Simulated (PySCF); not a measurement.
# RhN6H18 (+3): ligand-field states, part 2 of 2

PySCF 2.14.0. Atoms count from 0. The steps go on from the part before.

### Step 5. Ligand-field states: state-averaged CASSCF (axial bond length × 1.05)

The job: settings as JSON, then the geometry in Å.

```
{"job": {"kind": "lf", "basis": {"metal": "x2c-TZVPall", "ligand": "x2c-SVPall"}, "nevpt": true, "reuse": true}, "charge": 3, "metal": "Rh", "open_shell": "d6"}
Rh     0.000000     0.000000     0.000000
N      0.000000     0.000000     2.199800
H      0.942357     0.000000     2.590137
H     -0.471179     0.816105     2.590137
H     -0.471179    -0.816105     2.590137
N      0.000000     0.000000    -2.199800
H     -0.942357     0.000000    -2.590137
H      0.471179     0.816105    -2.590137
H      0.471179    -0.816105    -2.590137
N      2.095000     0.000000     0.000000
H      2.485337     0.942357     0.000000
H      2.485337    -0.471179     0.816105
H      2.485337    -0.471179    -0.816105
N     -2.095000     0.000000     0.000000
H     -2.485337    -0.942357     0.000000
H     -2.485337     0.471179     0.816105
H     -2.485337     0.471179    -0.816105
N      0.000000     2.095000     0.000000
H      0.000000     2.485337     0.942357
H      0.816105     2.485337    -0.471179
H     -0.816105     2.485337    -0.471179
N     -0.000000    -2.095000     0.000000
H     -0.000000    -2.485337    -0.942357
H      0.816105    -2.485337     0.471179
H     -0.816105    -2.485337     0.471179
```

Method: state-averaged CASSCF of the metal d shell, SC-NEVPT2 on the averaged canonical orbitals, state-interaction spin-orbit coupling.

The program printed:

```text
basis functions 237, electrons 102, active (6e, 5o)
start from the orbitals of the previous structure
stage 1: DIIS on the effective Fock matrix, level shift 0.30
cycle   1  E = -5112.5552763757  dE = -5.113e+03  max|g| = 6.242e+00
cycle   2  E = -5116.9656457885  dE = -4.410e+00  max|g| = 3.943e-01
cycle   3  E = -5117.1523881524  dE = -1.867e-01  max|g| = 1.658e-01
cycle   4  E = -5117.1728265502  dE = -2.044e-02  max|g| = 8.037e-02
cycle   5  E = -5117.1795774583  dE = -6.751e-03  max|g| = 3.942e-02
cycle   6  E = -5117.1806293872  dE = -1.052e-03  max|g| = 1.633e-02
cycle   7  E = -5117.1808252316  dE = -1.958e-04  max|g| = 6.787e-03
cycle   8  E = -5117.1808623630  dE = -3.713e-05  max|g| = 2.645e-03
cycle   9  E = -5117.1808695830  dE = -7.220e-06  max|g| = 1.430e-03
cycle  10  E = -5117.1808712604  dE = -1.677e-06  max|g| = 7.828e-04
cycle  11  E = -5117.1808716297  dE = -3.693e-07  max|g| = 4.084e-04
cycle  12  E = -5117.1808717208  dE = -9.113e-08  max|g| = 2.129e-04
cycle  13  E = -5117.1808717488  dE = -2.803e-08  max|g| = 1.101e-04
cycle  14  E = -5117.1808717547  dE = -5.881e-09  max|g| = 5.489e-05
cycle  15  E = -5117.1808717560  dE = -1.252e-09  max|g| = 2.734e-05
cycle  16  E = -5117.1808717563  dE = -3.338e-10  max|g| = 1.345e-05
cycle  17  E = -5117.1808717564  dE = -7.731e-11  max|g| = 6.462e-06
converged average energy = -5117.1808717564

 mult deg   label        CASSCF/cm-1   NEVPT2/cm-1
   1   1   1Ag                 0.0           0.0
   3   1   3Ag             17150.7       28012.8
   3   1   3Ag             17287.4       28175.2
   3   1   3Ag             21634.1       31688.5
   3   1   3Ag             21780.1       32725.4
   1   1   1Ag             23450.4       33758.2
   1   1   1Ag             23564.4       33896.4
   3   1   3Ag             26264.9       36739.3
   3   1   3Ag             26400.5       36891.7
   1   1   1Ag             27587.1       37968.1
   1   1   1Ag             32065.6       40701.1
   1   1   1Ag             36624.9       45740.2
   1   1   1Ag             36725.6       45848.3
   5   1   5Ag             31253.2       52357.4
   5   1   5Ag             31462.3       52589.7
   5   1   5Ag             31546.4       52732.6
   3   1   3Ag             42213.3       60437.3
   3   1   3Ag             45863.3       64312.3
   3   1   3Ag             45977.8       64421.7
   3   1   3Ag             47219.2       65940.0
   3   1   3Ag             47950.1       66489.1
   3   1   3Ag             48036.5       66594.3
   3   1   3Ag             50499.0       68489.4
   3   1   3Ag             50576.9       68525.2
   3   1   3Ag             51982.1       69142.3
   1   1   1Ag             51521.2       69292.4
   1   1   1Ag             51857.7       69631.5
   3   1   3Ag             51031.4       69924.3
   3   1   3Ag             51250.4       70115.9
   3   1   3Ag             52805.2       70184.9
   3   1   3Ag             52773.4       70237.2
   3   1   3Ag             51503.1       70412.9
   1   1   1Ag             54457.0       71942.0
   1   1   1Ag             54619.2       72217.6
   1   1   1Ag             54595.8       72311.5
   1   1   1Ag             59518.7       75577.5
   1   1   1Ag             59616.2       76043.1
   1   1   1Ag             59630.1       76065.9
   1   1   1Ag             59881.7       77434.7
   1   1   1Ag             61395.2       78305.5
   1   1   1Ag             61925.5       78368.0
   3   1   3Ag             64429.3       79013.4
   3   1   3Ag             64533.6       79145.5
   1   1   1Ag             63138.2       79312.1
   1   1   1Ag             63153.0       79330.2
   3   1   3Ag             65371.3       84008.5
   1   1   1Ag             69671.5       84492.8
   3   1   3Ag             70051.1       84529.8
   5   1   5Ag             58437.7       85247.6
   1   1   1Ag             72567.9       88278.9
   1   1   1Ag             74171.6       89005.4
   1   1   1Ag             74266.6       89126.1
   5   1   5Ag             63675.7       90452.1
   1   1   1Ag             78900.0       94978.1
   1   1   1Ag             79303.9       96299.8
   3   1   3Ag             73861.6       98128.5
   1   1   1Ag             83428.2      101355.2
   3   1   3Ag             78053.0      102528.1
   3   1   3Ag             78127.8      102618.4
   3   1   3Ag             78650.3      102941.1

spin-orbit levels / cm-1
      0.00  x1  1Ag 0.99
  27306.02  x1  3Ag 0.52 3Ag 0.42 3Ag 0.05
  27483.84  x1  3Ag 0.55 3Ag 0.44
  27886.65  x1  3Ag 0.94 3Ag 0.04
  28037.80  x1  3Ag 0.94 3Ag 0.04
  28859.43  x1  3Ag 0.54 3Ag 0.45
  28860.24  x1  3Ag 0.54 3Ag 0.43
  31710.28  x1  3Ag 0.81 1Ag 0.08 3Ag 0.05
  31716.88  x1  3Ag 0.83 1Ag 0.08 3Ag 0.04
  32023.31  x1  3Ag 0.94
  32609.33  x1  3Ag 0.91 3Ag 0.03 3Ag 0.03
  32656.17  x1  3Ag 0.89 3Ag 0.06
  32660.43  x1  3Ag 0.89 3Ag 0.05
  34116.97  x1  1Ag 0.85 3Ag 0.08 3Ag 0.04
  34239.69  x1  1Ag 0.86 3Ag 0.08 3Ag 0.04
  35713.60  x1  3Ag 0.44 3Ag 0.37 1Ag 0.18
  36502.16  x1  3Ag 0.53 3Ag 0.40 3Ag 0.07
  37065.24  x1  3Ag 0.94
  37212.38  x1  3Ag 0.94
  37615.29  x1  3Ag 0.56 3Ag 0.43
  37659.08  x1  3Ag 0.51 3Ag 0.48
  38600.83  x1  1Ag 0.81 3Ag 0.11 3Ag 0.08
  40856.13  x1  1Ag 0.99
  45875.72  x1  1Ag 0.99
  45983.35  x1  1Ag 0.99
  51757.21  x1  5Ag 0.49 5Ag 0.29 5Ag 0.22
  51776.44  x1  5Ag 0.41 5Ag 0.37 5Ag 0.21
  51794.02  x1  5Ag 0.41 5Ag 0.32 5Ag 0.27
  52374.84  x1  5Ag 0.76 5Ag 0.19 5Ag 0.05
  52381.12  x1  5Ag 0.79 5Ag 0.11 5Ag 0.10
```

It took 27 s on 1 thread of Arm Neoverse V2, shared host; peak memory 0.65 GiB.

Warnings kept with the result: strongly covalent, metal-shell active space is small for this complex.

From this job:

```csv
quantity,value
spin-orbit constant ζ,1211 cm⁻¹
```

Powder susceptibility:

```csv
T (K),χT (cm³ K/mol),μ(eff)
2,0.000,0.03
20,0.001,0.10
100,0.006,0.21
300,0.017,0.37
```

### Step 6. Ligand-field states: state-averaged CASSCF (axial bond length × 1.1)

The job, as its differences from that of step 5:

```diff
@@ -2,10 +2,10 @@
 Rh     0.000000     0.000000     0.000000
-N      0.000000     0.000000     2.199800
-H      0.942357     0.000000     2.590137
-H     -0.471179     0.816105     2.590137
-H     -0.471179    -0.816105     2.590137
-N      0.000000     0.000000    -2.199800
-H     -0.942357     0.000000    -2.590137
-H      0.471179     0.816105    -2.590137
-H      0.471179    -0.816105    -2.590137
+N      0.000000     0.000000     2.304500
+H      0.942357     0.000000     2.694837
+H     -0.471179     0.816105     2.694837
+H     -0.471179    -0.816105     2.694837
+N      0.000000     0.000000    -2.304500
+H     -0.942357     0.000000    -2.694837
+H      0.471179     0.816105    -2.694837
+H      0.471179    -0.816105    -2.694837
 N      2.095000     0.000000     0.000000
```

With the program's defaults for keys left out, this is: state-averaged CASSCF of the metal d shell, SC-NEVPT2 on the averaged canonical orbitals, state-interaction spin-orbit coupling.

The program printed:

```text
basis functions 237, electrons 102, active (6e, 5o)
start from the orbitals of the previous structure
stage 1: DIIS on the effective Fock matrix, level shift 0.30
cycle   1  E = -5116.3570334669  dE = -5.116e+03  max|g| = 2.154e+00
cycle   2  E = -5117.1562052826  dE = -7.992e-01  max|g| = 1.988e-01
cycle   3  E = -5117.1915913211  dE = -3.539e-02  max|g| = 8.977e-02
cycle   4  E = -5117.1954330989  dE = -3.842e-03  max|g| = 4.022e-02
cycle   5  E = -5117.1963468986  dE = -9.138e-04  max|g| = 1.973e-02
cycle   6  E = -5117.1965081328  dE = -1.612e-04  max|g| = 8.066e-03
cycle   7  E = -5117.1965450568  dE = -3.692e-05  max|g| = 3.438e-03
cycle   8  E = -5117.1965521612  dE = -7.104e-06  max|g| = 1.368e-03
cycle   9  E = -5117.1965537777  dE = -1.617e-06  max|g| = 7.704e-04
cycle  10  E = -5117.1965541890  dE = -4.113e-07  max|g| = 4.410e-04
cycle  11  E = -5117.1965542841  dE = -9.512e-08  max|g| = 2.364e-04
cycle  12  E = -5117.1965543095  dE = -2.540e-08  max|g| = 1.218e-04
cycle  13  E = -5117.1965543157  dE = -6.184e-09  max|g| = 6.263e-05
cycle  14  E = -5117.1965543174  dE = -1.704e-09  max|g| = 3.171e-05
cycle  15  E = -5117.1965543178  dE = -3.565e-10  max|g| = 1.580e-05
cycle  16  E = -5117.1965543179  dE = -9.095e-11  max|g| = 7.649e-06
converged average energy = -5117.1965543179

 mult deg   label        CASSCF/cm-1   NEVPT2/cm-1
   1   1   1Ag                 0.0           0.0
   3   1   3Ag             12974.5       23825.1
   3   1   3Ag             13132.0       24011.4
   3   1   3Ag             17210.3       27226.3
   1   1   1Ag             19772.4       30036.9
   1   1   1Ag             19909.2       30204.8
   3   1   3Ag             21896.7       33032.3
   1   1   1Ag             27528.3       36166.6
   3   1   3Ag             26197.4       37179.6
   3   1   3Ag             26355.0       37352.0
   1   1   1Ag             27677.0       38245.5
   1   1   1Ag             36231.1       46069.3
   1   1   1Ag             36358.9       46201.0
   5   1   5Ag             27147.1       48335.9
   5   1   5Ag             27345.5       48562.9
   5   1   5Ag             27533.1       48866.0
   3   1   3Ag             34120.3       52300.9
   3   1   3Ag             40392.4       58406.9
   3   1   3Ag             40366.1       58443.3
   1   1   1Ag             43829.4       61553.0
   3   1   3Ag             43503.9       62380.9
   1   1   1Ag             44853.3       62405.2
   3   1   3Ag             45332.1       63073.9
   3   1   3Ag             44544.0       63157.7
   3   1   3Ag             45431.5       63184.8
   3   1   3Ag             44652.4       63293.2
   3   1   3Ag             47808.3       65150.7
   3   1   3Ag             46980.9       66053.6
   1   1   1Ag             48462.1       66111.7
   3   1   3Ag             48684.1       66216.1
   3   1   3Ag             47162.3       66218.9
   3   1   3Ag             48733.0       66356.3
   3   1   3Ag             47636.2       66719.1
   1   1   1Ag             50856.3       68181.4
   1   1   1Ag             51012.1       68389.9
   1   1   1Ag             52944.5       69002.5
   1   1   1Ag             53025.3       69117.9
   1   1   1Ag             54732.1       71204.0
   1   1   1Ag             57630.3       74252.7
   1   1   1Ag             57216.9       74402.7
   1   1   1Ag             59032.2       75168.6
   1   1   1Ag             58230.2       75224.8
   1   1   1Ag             59090.0       75263.0
   5   1   5Ag             50094.4       76999.2
   3   1   3Ag             62180.9       77919.0
   3   1   3Ag             62303.7       78088.1
   3   1   3Ag             60755.1       80126.8
   1   1   1Ag             65316.8       81432.8
   3   1   3Ag             70244.8       85731.0
   1   1   1Ag             68692.7       85962.8
   5   1   5Ag             59853.3       86758.2
   1   1   1Ag             72151.0       88185.5
   1   1   1Ag             72264.5       88334.0
   1   1   1Ag             71799.0       88681.8
   3   1   3Ag             65561.7       89874.8
   3   1   3Ag             70040.1       94486.0
   3   1   3Ag             70120.3       94579.0
   3   1   3Ag             71446.3       95852.6
   3   1   3Ag             72268.4       96294.2
   3   1   3Ag             73685.0       97364.4

spin-orbit levels / cm-1
      0.00  x1  1Ag 0.99
  23082.53  x1  3Ag 0.52 3Ag 0.42 3Ag 0.06
  23297.11  x1  3Ag 0.56 3Ag 0.43
  23689.31  x1  3Ag 0.93 3Ag 0.05
  23859.98  x1  3Ag 0.92 3Ag 0.05
  24756.91  x1  3Ag 0.55 3Ag 0.45
  24789.55  x1  3Ag 0.55 3Ag 0.43
  27403.13  x1  3Ag 0.90 3Ag 0.06 1Ag 0.04
  27408.84  x1  3Ag 0.89 3Ag 0.06 1Ag 0.04
  27627.94  x1  3Ag 0.94 3Ag 0.03
  30335.75  x1  1Ag 0.93 3Ag 0.05
  30492.69  x1  1Ag 0.93 3Ag 0.05
  32854.42  x1  3Ag 0.92 3Ag 0.04 3Ag 0.03
  32972.00  x1  3Ag 0.95
  32976.58  x1  3Ag 0.95
  36064.93  x1  3Ag 0.43 3Ag 0.36 1Ag 0.20
  36289.83  x1  1Ag 0.97
  36926.71  x1  3Ag 0.52 3Ag 0.39 3Ag 0.07
  37440.09  x1  3Ag 0.96
  37606.26  x1  3Ag 0.96
  38112.58  x1  3Ag 0.51 3Ag 0.48
  38113.35  x1  3Ag 0.55 3Ag 0.42
  38920.47  x1  1Ag 0.79 3Ag 0.12 3Ag 0.08
  46203.60  x1  1Ag 0.99
  46334.51  x1  1Ag 0.99
  47786.18  x1  5Ag 0.50 5Ag 0.31 5Ag 0.18
  47801.87  x1  5Ag 0.44 5Ag 0.38 5Ag 0.17
  47840.84  x1  5Ag 0.43 5Ag 0.28 5Ag 0.28
  48375.05  x1  5Ag 0.73 5Ag 0.24
  48397.94  x1  5Ag 0.81 5Ag 0.10 5Ag 0.07
```

Wall time 27 s (1 thread of Arm Neoverse V2, shared host); peak memory 0.65 GiB.

Warnings kept with the result: strongly covalent, metal-shell active space is small for this complex.

From this job:

```csv
quantity,value
spin-orbit constant ζ,1212 cm⁻¹
```

Powder susceptibility:

```csv
T (K),χT (cm³ K/mol),μ(eff)
2,0.000,0.03
20,0.001,0.10
100,0.006,0.23
300,0.019,0.39
```

### Step 7. Ligand-field states: state-averaged CASSCF (axial bond length × 1.2)

The job, as its differences from that of step 6:

```diff
@@ -2,10 +2,10 @@
 Rh     0.000000     0.000000     0.000000
-N      0.000000     0.000000     2.304500
-H      0.942357     0.000000     2.694837
-H     -0.471179     0.816105     2.694837
-H     -0.471179    -0.816105     2.694837
-N      0.000000     0.000000    -2.304500
-H     -0.942357     0.000000    -2.694837
-H      0.471179     0.816105    -2.694837
-H      0.471179    -0.816105    -2.694837
+N      0.000000     0.000000     2.514000
+H      0.942357     0.000000     2.904337
+H     -0.471179     0.816105     2.904337
+H     -0.471179    -0.816105     2.904337
+N      0.000000     0.000000    -2.514000
+H     -0.942357     0.000000    -2.904337
+H      0.471179     0.816105    -2.904337
+H      0.471179    -0.816105    -2.904337
 N      2.095000     0.000000     0.000000
```

Method: state-averaged CASSCF of the metal d shell, SC-NEVPT2 on the averaged canonical orbitals, state-interaction spin-orbit coupling.

The program printed:

```text
basis functions 237, electrons 102, active (6e, 5o)
start from the orbitals of the previous structure
stage 1: DIIS on the effective Fock matrix, level shift 0.30
cycle   1  E = -5115.7144334584  dE = -5.116e+03  max|g| = 1.493e+00
cycle   2  E = -5117.1145449753  dE = -1.400e+00  max|g| = 3.050e-01
cycle   3  E = -5117.1927782725  dE = -7.823e-02  max|g| = 1.529e-01
cycle   4  E = -5117.2030880895  dE = -1.031e-02  max|g| = 7.391e-02
cycle   5  E = -5117.2057569065  dE = -2.669e-03  max|g| = 3.714e-02
cycle   6  E = -5117.2063076687  dE = -5.508e-04  max|g| = 1.532e-02
cycle   7  E = -5117.2064371740  dE = -1.295e-04  max|g| = 6.816e-03
cycle   8  E = -5117.2064634828  dE = -2.631e-05  max|g| = 2.872e-03
cycle   9  E = -5117.2064699784  dE = -6.496e-06  max|g| = 1.670e-03
cycle  10  E = -5117.2064715652  dE = -1.587e-06  max|g| = 9.457e-04
cycle  11  E = -5117.2064719421  dE = -3.769e-07  max|g| = 5.075e-04
cycle  12  E = -5117.2064720824  dE = -1.403e-07  max|g| = 2.769e-04
cycle  13  E = -5117.2064721172  dE = -3.481e-08  max|g| = 1.435e-04
cycle  14  E = -5117.2064721252  dE = -7.980e-09  max|g| = 7.345e-05
cycle  15  E = -5117.2064721278  dE = -2.640e-09  max|g| = 3.743e-05
cycle  16  E = -5117.2064721288  dE = -9.450e-10  max|g| = 1.884e-05
cycle  17  E = -5117.2064721292  dE = -4.020e-10  max|g| = 1.391e-05
cycle  18  E = -5117.2064721293  dE = -1.692e-10  max|g| = 9.844e-06
converged average energy = -5117.2064721293

 mult deg   label        CASSCF/cm-1   NEVPT2/cm-1
   1   1   1Ag                 0.0           0.0
   3   1   3Ag              6507.2       17109.3
   3   1   3Ag              6682.6       17312.5
   3   1   3Ag             10452.1       20133.2
   1   1   1Ag             14063.4       24007.2
   1   1   1Ag             14219.3       24201.1
   1   1   1Ag             20531.1       28961.0
   3   1   3Ag             22210.3       33708.2
   3   1   3Ag             26307.5       38381.1
   3   1   3Ag             26486.2       38567.0
   1   1   1Ag             27928.2       38854.7
   3   1   3Ag             21521.8       39297.0
   5   1   5Ag             21114.4       42240.9
   5   1   5Ag             21312.7       42472.8
   5   1   5Ag             21794.7       43119.1
   3   1   3Ag             29799.3       46398.6
   3   1   3Ag             29902.9       46600.1
   1   1   1Ag             35582.1       47354.8
   1   1   1Ag             35734.2       47512.2
   1   1   1Ag             31758.8       49013.1
   1   1   1Ag             33172.8       49951.7
   1   1   1Ag             37977.7       54711.6
   3   1   3Ag             37926.3       56110.1
   3   1   3Ag             38065.2       56298.6
   1   1   1Ag             41169.4       56610.7
   1   1   1Ag             41287.6       56824.9
   3   1   3Ag             38197.5       57155.1
   3   1   3Ag             39643.8       57477.5
   3   1   3Ag             39803.0       57706.5
   3   1   3Ag             41760.6       59148.6
   3   1   3Ag             40951.7       59905.2
   3   1   3Ag             42165.9       60060.5
   3   1   3Ag             42291.2       60190.7
   3   1   3Ag             41339.5       60634.7
   3   1   3Ag             42010.2       61081.8
   1   1   1Ag             46174.2       61972.1
   1   1   1Ag             46323.3       62227.2
   5   1   5Ag             37548.7       64267.8
   1   1   1Ag             48594.0       65603.0
   1   1   1Ag             51033.2       68206.1
   1   1   1Ag             51213.9       68269.8
   1   1   1Ag             52758.5       68526.5
   1   1   1Ag             52303.7       68561.4
   1   1   1Ag             52422.4       68724.6
   3   1   3Ag             53002.6       73882.3
   1   1   1Ag             57249.1       74716.1
   3   1   3Ag             53009.8       77039.1
   3   1   3Ag             61654.4       78801.3
   3   1   3Ag             61809.1       79007.7
   1   1   1Ag             60598.0       80516.1
   5   1   5Ag             54545.0       81445.5
   3   1   3Ag             57781.7       82095.3
   3   1   3Ag             57853.8       82192.2
   1   1   1Ag             65689.2       83127.4
   3   1   3Ag             59562.7       83574.1
   3   1   3Ag             60005.9       83695.3
   3   1   3Ag             64935.6       85971.0
   1   1   1Ag             65206.9       88107.0
   3   1   3Ag             71579.6       88640.6
   1   1   1Ag             71385.4       89083.1

spin-orbit levels / cm-1
      0.00  x1  1Ag 0.98
  16358.74  x1  3Ag 0.51 3Ag 0.41 3Ag 0.07
  16634.92  x1  3Ag 0.56 3Ag 0.43
  16973.03  x1  3Ag 0.92 3Ag 0.06
  17155.73  x1  3Ag 0.91 3Ag 0.07
  18107.68  x1  3Ag 0.55 3Ag 0.45
  18164.41  x1  3Ag 0.55 3Ag 0.42
  20440.87  x1  3Ag 0.91 3Ag 0.07
  20453.69  x1  3Ag 0.90 3Ag 0.08
  20636.62  x1  3Ag 0.92 3Ag 0.04 3Ag 0.03
  24331.70  x1  1Ag 0.96
  24517.46  x1  1Ag 0.96
  29114.47  x1  1Ag 0.98
  33481.96  x1  3Ag 0.91 3Ag 0.03
  33576.28  x1  3Ag 0.95
  33578.78  x1  3Ag 0.95
  37076.38  x1  3Ag 0.38 3Ag 0.32 1Ag 0.26
  38000.37  x1  3Ag 0.49 3Ag 0.36 3Ag 0.06
  38525.05  x1  3Ag 0.91 5Ag 0.04
  38694.45  x1  3Ag 0.90 5Ag 0.04
  39171.74  x1  3Ag 0.53 3Ag 0.42 5Ag 0.04
  39269.41  x1  3Ag 0.53 3Ag 0.45
  39492.92  x1  3Ag 0.94
  39593.45  x1  1Ag 0.68 3Ag 0.19 3Ag 0.06
  39616.00  x1  3Ag 0.96
  39619.87  x1  3Ag 0.95
  41810.45  x1  5Ag 0.53 5Ag 0.36 5Ag 0.09
  41818.68  x1  5Ag 0.49 5Ag 0.40 5Ag 0.09
  41923.74  x1  5Ag 0.48 5Ag 0.31 5Ag 0.17
  42322.21  x1  5Ag 0.70 5Ag 0.29
```

It took 28 s on 1 thread of Arm Neoverse V2, shared host; peak memory 0.65 GiB.

Warnings kept with the result: strongly covalent, metal-shell active space is small for this complex.

In short:

```csv
quantity,value
spin-orbit constant ζ,1212 cm⁻¹
```

Powder susceptibility:

```csv
T (K),χT (cm³ K/mol),μ(eff)
2,0.000,0.04
20,0.002,0.12
100,0.008,0.26
300,0.025,0.44
```

### Step 8. Ligand field across the series

From the NEVPT2 states (cm⁻¹; the spread is that of the fitted one-electron ligand-field levels):

```csv
step,setting,ground state,next state,orbital spread,Racah B,ζ,"μ(eff), 300 K"
2,as given,1Ag,3Ag at 32396,39176,763,1209,0.35
3,axial bond length × 0.9,1Ag,3Ag at 32282,51979,754,1196,0.32
4,axial bond length × 0.95,1Ag,3Ag at 32303,45103,760,1205,0.33
5,axial bond length × 1.05,1Ag,3Ag at 28013,39481,773,1211,0.37
6,axial bond length × 1.1,1Ag,3Ag at 23825,39937,777,1212,0.39
7,axial bond length × 1.2,1Ag,3Ag at 17109,40782,769,1212,0.44
```

### Step 9. Results

The summary covers parts 1 to 2.

```
                                                                 quantity       value
                    spin-orbit constant ζ (step 2, state-averaged CASSCF)   1209 cm⁻¹
        ground multiplicity, μ(eff) at 300 K (step 2, 6 donors at 2.10 Å)  1, 0.35 μB
ground multiplicity, μ(eff) at 300 K (step 3, 6 donors at 1.89 to 2.10 Å)  1, 0.32 μB
ground multiplicity, μ(eff) at 300 K (step 4, 6 donors at 1.99 to 2.10 Å)  1, 0.33 μB
ground multiplicity, μ(eff) at 300 K (step 5, 6 donors at 2.10 to 2.20 Å)  1, 0.37 μB
ground multiplicity, μ(eff) at 300 K (step 6, 6 donors at 2.10 to 2.30 Å)  1, 0.39 μB
ground multiplicity, μ(eff) at 300 K (step 7, 6 donors at 2.10 to 2.51 Å)  1, 0.44 μB
```

In words: In step 2, χT goes from 0.00 at 2 K to 0.02 cm³ K/mol at 300 K: the ground level is non-magnetic, and only a small temperature-independent term remains. The spread of the ligand-field levels runs from 39176 cm⁻¹ (as given) to 51979 cm⁻¹ (axial bond length × 0.9); μ(eff) at 300 K: 0.32 to 0.44 μB. The bonding is strongly covalent, and an active space of the metal's shell alone is small for it, so these values are rough.
